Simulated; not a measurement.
# CsGeI3: the cost of one run

Program: an electronic-structure code. Level of theory: DFT r2SCAN, scalar-relativistic, plane waves, PAW. These are calculated values, not measurements.

**1. The system as given**

Symmetry: R3m, No. 160, trigonal system. The conventional cell has a = 8.358 Å, b = 8.358 Å, c = 10.610 Å, α = 90.00°, β = 90.00°, γ = 120.00°. Around Cs (site symmetry 3m) lie 12 I at 4.18 to 4.31 Å. Ge (site symmetry 3m) is surrounded by 3 I at 2.75 Å. Around I (site symmetry m) lie 1 Ge at 2.75 Å.

Coordinates:

```xyz
5
Lattice="4.1791 2.4128 3.5366 -4.1791 2.4128 3.5366 0.0000 -4.8256 3.5366" Properties=species:S:1:pos:R:3 pbc="T T T"
Cs    0.0000    0.0000    0.1061
Ge    0.0000    0.0000    5.7232
I    -2.0553    1.1866    7.1178
I     0.0000   -2.3733    7.1178
I     2.0553    1.1866    7.1178
```

Source of the structure: the Crystallography Open Database.

**2. Quick check of gap, pressure and forces**

The input, input.yaml:

```yaml
crystal:
  lattice:
    - [4.1790992358, 2.4128040687, 3.5366]
    - [-4.1790992358, 2.4128040687, 3.5366]
    - [0.0, -4.8256081375, 3.5366]
  atoms:
    - { symbol: Cs, position: [0.01, 0.01, 0.01] }
    - { symbol: Ge, position: [0.53943, 0.53943, 0.53943] }
    - { symbol: I, position: [0.50693, 0.99874, 0.50693] }
    - { symbol: I, position: [0.50693, 0.50693, 0.99874] }
    - { symbol: I, position: [0.99874, 0.50693, 0.50693] }
basis:
  ecutwfc: 500
kpoints:
  mp_grid: { grid: [3, 3, 3] }
hamiltonian:
  xc: r2scan
scf:
  occupations: { method: gaussian, width: 0.1 }
output:
  forces: true
  stress: true
  eigenvalues: true
```

Command:

```sh
dft run input.yaml --threads 1 --pin off --max-ram 2560MiB --backend cpu --events-out ev --progress --plain --runs-dir out
```

What time and memory should one allow on 1 thread of Arm Neoverse V1, shared host?

About 17 s, with a peak of 0.76 GiB.
